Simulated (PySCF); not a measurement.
# C₅H₅N₅Ni (+3): ligand-field states, part 2 of 2

PySCF 2.14.0. Atoms count from 0. Earlier steps stand in the parts before.

## Step 5: Ligand-field states: state-averaged CASSCF (apical angle at 105°)

Job settings and geometry (Å):

```
{"job": {"kind": "lf", "basis": {"metal": "x2c-TZVPall", "ligand": "x2c-SVPall"}, "nevpt": true, "reuse": true}, "charge": 3, "metal": "Ni", "open_shell": "d7"}
Ni     0.000000     0.000000     0.000000
N      0.000000     0.000000     1.960000
C      0.000000     0.000000     3.110000
H      0.000000     0.000000     4.190000
N      1.893215     0.000000    -0.507285
C      3.004029     0.000000    -0.804927
H      4.047229     0.000000    -1.084452
N     -1.893215     0.000000    -0.507285
C     -3.004029     0.000000    -0.804927
H     -4.047229     0.000000    -1.084452
N      0.000000     1.893215    -0.507285
C      0.000000     3.004029    -0.804927
H      0.000000     4.047229    -1.084452
N     -0.000000    -1.893215    -0.507285
C     -0.000000    -3.004029    -0.804927
H     -0.000000    -4.047229    -1.084452
```

Level: state-averaged CASSCF of the metal d shell, SC-NEVPT2 on the averaged canonical orbitals, state-interaction spin-orbit coupling.

Output:

```text
basis functions 213, electrons 95, active (7e, 5o)
start from the orbitals of the previous structure
stage 1: DIIS on the effective Fock matrix, level shift 0.30
cycle   1  E = -1972.3346591054  dE = -1.972e+03  max|g| = 2.381e+00
cycle   2  E = -1980.8158484889  dE = -8.481e+00  max|g| = 6.571e-01
cycle   3  E = -1981.8431460299  dE = -1.027e+00  max|g| = 5.168e-01
cycle   4  E = -1981.5711533214  dE =  2.720e-01  max|g| = 4.693e-01
cycle   5  E = -1981.7071137862  dE = -1.360e-01  max|g| = 3.468e-01
cycle   6  E = -1982.0544468779  dE = -3.473e-01  max|g| = 1.537e-01
cycle   7  E = -1981.7095710586  dE =  3.449e-01  max|g| = 3.267e-01
cycle   8  E = -1981.2612707670  dE =  4.483e-01  max|g| = 6.404e-01
cycle   9  E = -1981.2381845784  dE =  2.309e-02  max|g| = 5.191e-01
cycle  10  E = -1981.3728161089  dE = -1.346e-01  max|g| = 5.064e-01
cycle  11  E = -1981.4081447920  dE = -3.533e-02  max|g| = 5.145e-01
cycle  12  E = -1981.4432028345  dE = -3.506e-02  max|g| = 4.994e-01
cycle  13  E = -1981.4153828240  dE =  2.782e-02  max|g| = 5.213e-01
cycle  14  E = -1981.3612383303  dE =  5.414e-02  max|g| = 5.630e-01
cycle  15  E = -1981.3669774714  dE = -5.739e-03  max|g| = 5.559e-01
stage 2: quasi-Newton rotations from the point of smallest gradient
cycle  17  E = -1982.1506806555  dE = -9.623e-02  max|g| = 6.231e-02
cycle  18  E = -1982.1563895441  dE = -5.709e-03  max|g| = 4.684e-02
cycle  19  E = -1982.1671601359  dE = -1.077e-02  max|g| = 2.809e-02
cycle  20  E = -1982.1679248113  dE = -7.647e-04  max|g| = 8.574e-03
cycle  21  E = -1982.1680599743  dE = -1.352e-04  max|g| = 1.712e-03
cycle  22  E = -1982.1680680702  dE = -8.096e-06  max|g| = 1.048e-03
cycle  23  E = -1982.1680711234  dE = -3.053e-06  max|g| = 3.627e-04
cycle  24  E = -1982.1680715928  dE = -4.694e-07  max|g| = 1.590e-04
cycle  25  E = -1982.1680716991  dE = -1.062e-07  max|g| = 1.001e-04
cycle  26  E = -1982.1680717173  dE = -1.827e-08  max|g| = 3.946e-05
cycle  27  E = -1982.1680717228  dE = -5.462e-09  max|g| = 1.274e-05
cycle  28  E = -1982.1680717235  dE = -7.185e-10  max|g| = 8.099e-06
converged average energy = -1982.1680717235

 mult deg   label        CASSCF/cm-1   NEVPT2/cm-1
   4   2   4E                  0.0           0.0
   2   1   2A1              9504.4         154.5
   4   1   4A2               935.9        1746.5
   4   1   4B2              3093.9        4954.0
   2   2   2E              15120.5        9101.7
   2   1   2B1             18127.8       13855.2
   4   2   4E               9493.2       14056.1
   2   1   2B2             20811.3       19641.6
   2   1   2A2             20554.8       19659.9
   2   2   2E              21314.3       19758.6
   2   2   2E              24043.0       21772.0
   2   1   2A2             26238.7       23714.2
   4   1   4B1             16716.8       25547.0
   4   2   4E              24345.1       25893.5
   2   1   2A1             25194.4       26099.2
   2   1   2A2             29653.5       29640.4
   4   1   4A2             29225.0       31903.4
   2   2   2E              31534.2       32087.9
   2   1   2B2             32267.7       32366.9
   2   1   2B1             33061.2       33643.3
   2   2   2E              34492.9       36949.8
   2   1   2B2             37144.1       38241.5
   2   2   2E              37085.4       39717.8
   2   1   2A1             37267.4       42752.8
   2   1   2B1             39438.0       44750.1
   2   2   2E              40009.7       45509.8
   2   1   2A1             40242.4       45729.6
   2   1   2B2             48225.6       45903.1
   2   1   2A2             40444.3       45952.8
   2   2   2E              50610.0       50258.6
   2   2   2E              52450.0       51767.6
   2   1   2B1             53167.8       52769.5
   2   1   2A2             52744.7       52949.7
   2   1   2B1             75207.7       68909.4
   2   1   2B2             76254.3       72216.5
   2   2   2E              79105.8       74784.1
   2   1   2A1             81115.3       76739.5

spin-orbit levels / cm-1
      0.00  x2  4E 0.76 2A1 0.22
    370.51  x2  4E 0.82 4A2 0.09 2A1 0.08
    506.14  x2  4E 0.92 4A2 0.06
    605.92  x2  2A1 0.56 4E 0.31 4A2 0.13
    863.25  x2  4E 0.98
   2509.81  x2  4A2 0.93 4E 0.06
   2905.68  x2  4A2 0.77 2A1 0.13 4E 0.10
   5559.21  x2  4B2 0.97
   5709.05  x2  4B2 0.96
   9436.96  x2  2E 0.97
  10056.80  x2  2E 0.95
  14420.31  x2  4E 0.99
  14529.14  x2  2B1 0.99
  14702.13  x2  4E 0.97
  14845.35  x2  4E 0.97
  14972.54  x2  4E 0.99
  19863.09  x2  2A2 0.52 2E 0.43
  20004.18  x2  2B2 0.61 2E 0.34 2E 0.03
  20750.30  x2  2E 0.56 2A2 0.42
  20759.53  x2  2E 0.65 2B2 0.33
  22217.33  x2  2E 0.93 2B2 0.04
  22554.85  x2  2E 0.88 2A2 0.05
  24127.00  x2  2A2 0.86 4E 0.09
  26127.26  x2  4B1 0.53 4E 0.46
  26216.69  x2  4B1 0.94 4E 0.03
  26359.66  x2  4E 0.71 4B1 0.27
  26549.42  x2  4E 0.80 4B1 0.18
  26682.17  x2  4E 0.82 2A1 0.13 4B1 0.04
  26867.79  x2  2A1 0.77 4E 0.19
  27075.24  x2  4E 0.82 2A2 0.10 2A1 0.06
```

It took 24 s on 1 thread of Arm Neoverse V1, shared host; peak memory 0.59 GiB.

Key values:

| quantity | value |
| --- | --- |
| spin-orbit constant ζ | 680 cm⁻¹ |

Powder susceptibility:

| T (K) | χT (cm³ K/mol) | μ(eff) |
| --- | --- | --- |
| 2 | 1.366 | 3.31 |
| 20 | 1.439 | 3.39 |
| 100 | 1.759 | 3.75 |
| 300 | 2.313 | 4.30 |

## Step 6: Ligand-field states: state-averaged CASSCF (apical angle at 110°)

Job settings and geometry (Å):

```
{"job": {"kind": "lf", "basis": {"metal": "x2c-TZVPall", "ligand": "x2c-SVPall"}, "nevpt": true, "reuse": true}, "charge": 3, "metal": "Ni", "open_shell": "d7"}
Ni     0.000000     0.000000     0.000000
N      0.000000     0.000000     1.960000
C      0.000000     0.000000     3.110000
H      0.000000     0.000000     4.190000
N      1.841798     0.000000    -0.670359
C      2.922444     0.000000    -1.063683
H      3.937312     0.000000    -1.433064
N     -1.841798     0.000000    -0.670359
C     -2.922444     0.000000    -1.063683
H     -3.937312     0.000000    -1.433064
N      0.000000     1.841798    -0.670359
C      0.000000     2.922444    -1.063683
H      0.000000     3.937312    -1.433064
N     -0.000000    -1.841798    -0.670359
C     -0.000000    -2.922444    -1.063683
H     -0.000000    -3.937312    -1.433064
```

Method: state-averaged CASSCF of the metal d shell, SC-NEVPT2 on the averaged canonical orbitals, state-interaction spin-orbit coupling.

Output:

```text
basis functions 213, electrons 95, active (7e, 5o)
start from the orbitals of the previous structure
stage 1: DIIS on the effective Fock matrix, level shift 0.30
cycle   1  E = -1977.6464620346  dE = -1.978e+03  max|g| = 1.785e+00
cycle   2  E = -1981.7176342108  dE = -4.071e+00  max|g| = 5.716e-01
cycle   3  E = -1981.7618278943  dE = -4.419e-02  max|g| = 3.293e-01
cycle   4  E = -1982.0077326297  dE = -2.459e-01  max|g| = 2.205e-01
cycle   5  E = -1981.9450002522  dE =  6.273e-02  max|g| = 2.835e-01
cycle   6  E = -1981.8354921431  dE =  1.095e-01  max|g| = 2.815e-01
cycle   7  E = -1981.7192637125  dE =  1.162e-01  max|g| = 3.377e-01
cycle   8  E = -1981.8189814378  dE = -9.972e-02  max|g| = 2.870e-01
cycle   9  E = -1982.0609543366  dE = -2.420e-01  max|g| = 1.476e-01
cycle  10  E = -1982.1202929030  dE = -5.934e-02  max|g| = 1.062e-01
cycle  11  E = -1982.0788237508  dE =  4.147e-02  max|g| = 8.714e-02
cycle  12  E = -1982.1381539510  dE = -5.933e-02  max|g| = 1.265e-01
cycle  13  E = -1981.9212585021  dE =  2.169e-01  max|g| = 2.931e-01
cycle  14  E = -1981.3535819637  dE =  5.677e-01  max|g| = 6.231e-01
cycle  15  E = -1980.9632990923  dE =  3.903e-01  max|g| = 8.598e-01
stage 2: quasi-Newton rotations from the point of smallest gradient
cycle  17  E = -1982.1537004868  dE = -7.488e-02  max|g| = 7.620e-02
cycle  18  E = -1982.1578751520  dE = -4.175e-03  max|g| = 4.991e-02
cycle  19  E = -1982.1593474639  dE = -1.472e-03  max|g| = 3.226e-03
cycle  20  E = -1982.1593680844  dE = -2.062e-05  max|g| = 7.835e-04
cycle  21  E = -1982.1593710373  dE = -2.953e-06  max|g| = 3.629e-04
cycle  22  E = -1982.1593712873  dE = -2.499e-07  max|g| = 2.272e-04
cycle  23  E = -1982.1593713993  dE = -1.120e-07  max|g| = 6.006e-05
cycle  24  E = -1982.1593714104  dE = -1.114e-08  max|g| = 2.354e-05
cycle  25  E = -1982.1593714131  dE = -2.618e-09  max|g| = 1.505e-05
cycle  26  E = -1982.1593714136  dE = -5.834e-10  max|g| = 6.652e-06
converged average energy = -1982.1593714136

 mult deg   label        CASSCF/cm-1   NEVPT2/cm-1
   4   2   4E                  0.0           0.0
   2   1   2A1             11053.9        2329.1
   4   1   4B2              1743.2        2844.7
   4   1   4A2              1815.2        3246.7
   2   2   2E              15374.9        9180.8
   4   2   4E               9042.7       13689.2
   2   1   2B1             19357.1       16033.6
   2   1   2B2             20380.2       19017.8
   2   2   2E              21243.0       19762.4
   2   1   2A2             21197.4       20813.1
   2   2   2E              23978.9       21571.5
   4   1   4B1             14657.0       22898.8
   2   1   2A2             25951.3       23787.4
   2   1   2A1             23766.4       23865.9
   4   2   4E              23886.7       25303.5
   2   1   2A2             29404.1       29090.9
   4   1   4A2             27610.2       29858.9
   2   2   2E              31156.7       31834.2
   2   1   2B1             31855.6       31939.3
   2   1   2B2             32588.0       32776.2
   2   2   2E              33584.1       35465.9
   2   1   2B2             36191.6       38395.4
   2   2   2E              35920.1       39244.4
   2   1   2A1             36218.4       42008.7
   2   1   2B1             37620.4       42447.0
   2   1   2A2             38411.9       43381.4
   2   1   2B2             47329.3       44125.7
   2   1   2A1             39322.1       44382.8
   2   2   2E              39195.0       44500.3
   2   2   2E              49643.8       48707.8
   2   2   2E              51405.6       50356.5
   2   1   2A2             51243.9       50827.2
   2   1   2B1             52005.6       51281.7
   2   1   2B1             74758.8       68195.2
   2   1   2B2             74729.0       69759.9
   2   2   2E              77936.3       73327.9
   2   1   2A1             79290.4       74494.4

spin-orbit levels / cm-1
      0.00  x2  4E 0.95
    230.93  x2  4E 0.96
    320.47  x2  4E 0.92 4B2 0.06
    693.86  x2  4E 0.98
   2359.40  x2  2A1 0.75 4A2 0.23
   3356.71  x2  4B2 0.95
   3518.70  x2  4B2 0.85 4A2 0.10 4E 0.05
   3815.61  x2  4A2 0.88 4B2 0.08 4E 0.04
   4254.00  x2  4A2 0.73 2A1 0.21 4E 0.04
   9353.94  x2  2E 0.97
   9945.63  x2  2E 0.95
  13894.41  x2  4E 0.99
  14179.32  x2  4E 0.97
  14320.34  x2  4E 0.97
  14455.23  x2  4E 0.99
  16518.39  x2  2B1 0.98
  19323.42  x2  2B2 0.82 2E 0.12 2E 0.03
  20024.33  x2  2E 0.86 2A2 0.11
  20480.99  x2  2E 0.88 2B2 0.11
  21279.66  x2  2A2 0.67 2E 0.18 2E 0.13
  21827.57  x2  2E 0.92 2B2 0.04
  22211.72  x2  2E 0.66 2A2 0.21 4B1 0.04
  23470.64  x2  4B1 0.93 2E 0.03
  23515.57  x2  4B1 0.96
  23983.35  x2  2A2 0.72 2A1 0.14 4E 0.11
  24582.85  x2  2A1 0.80 2A2 0.09 2E 0.07
  25520.52  x2  4E 0.99
  25752.00  x2  4E 0.97
  25949.13  x2  4E 0.96
  26279.30  x2  4E 0.83 2A2 0.14
```

Wall time 23 s (1 thread of Arm Neoverse V1, shared host); peak memory 0.6 GiB.

In short:

| quantity | value |
| --- | --- |
| spin-orbit constant ζ | 678 cm⁻¹ |

Powder susceptibility:

| T (K) | χT (cm³ K/mol) | μ(eff) |
| --- | --- | --- |
| 2 | 1.717 | 3.71 |
| 20 | 1.871 | 3.87 |
| 100 | 2.490 | 4.46 |
| 300 | 2.934 | 4.84 |

## Step 7: Ligand field across the series

From the NEVPT2 states (cm⁻¹; the spread is that of the fitted one-electron ligand-field levels):

| step | setting | ground state | next state | orbital spread | Racah B | ζ | μ(eff), 300 K |
| --- | --- | --- | --- | --- | --- | --- | --- |
| 2 | as given | 2A1 | 4E at 1762 | 19092 | 1185 | 681 | 2.15 |
| 3 | apical angle at 90 | 2A1 | 4A2 at 3061 | 20992 | 1204 | 682 | 2.03 |
| 4 | apical angle at 95 | 2A1 | 4A2 at 2709 | 20117 | 1198 | 682 | 2.07 |
| 5 | apical angle at 105 | 4E | 2A1 at 154 | 17608 | 1186 | 680 | 4.30 |
| 6 | apical angle at 110 | 4E | 2A1 at 2329 | 16963 | 1172 | 678 | 4.84 |

## Step 8: Summary of results

What follows sums up all 2 parts.

| quantity | value |
| --- | --- |
| spin-orbit constant ζ (step 2, state-averaged CASSCF) | 681 cm⁻¹ |
| ground multiplicity, μ(eff) at 300 K (step 2, 5 donors at 1.96 Å) | 2, 2.15 μB |
| ground multiplicity, μ(eff) at 300 K (step 3, 5 donors at 1.96 Å) | 2, 2.03 μB |
| ground multiplicity, μ(eff) at 300 K (step 4, 5 donors at 1.96 Å) | 2, 2.07 μB |
| ground multiplicity, μ(eff) at 300 K (step 5, 5 donors at 1.96 Å) | 4, 4.30 μB |
| ground multiplicity, μ(eff) at 300 K (step 6, 5 donors at 1.96 Å) | 4, 4.84 μB |

**Reading.** In step 2 the ground spin is not settled: NEVPT2 puts multiplicity 2 lowest, 1762 cm⁻¹ below multiplicity 4, and CASSCF favours 4. In step 2, χT goes from 0.51 at 2 K to 0.58 cm³ K/mol at 300 K, as higher levels fill or mix in. In step 3 the ground spin is not settled: NEVPT2 puts multiplicity 2 lowest, 3061 cm⁻¹ below multiplicity 4, and CASSCF favours 4. In step 4 the ground spin is not settled: NEVPT2 puts multiplicity 2 lowest, 2709 cm⁻¹ below multiplicity 4, and CASSCF favours 4. In step 5 the ground spin is not settled: NEVPT2 puts multiplicity 4 lowest, 154 cm⁻¹ below multiplicity 2, within the method's error. The spread of the ligand-field levels runs from 16963 cm⁻¹ (apical angle at 110) to 20992 cm⁻¹ (apical angle at 90); μ(eff) at 300 K: 2.03 to 4.84 μB; the ground multiplicity changes (2, 4).
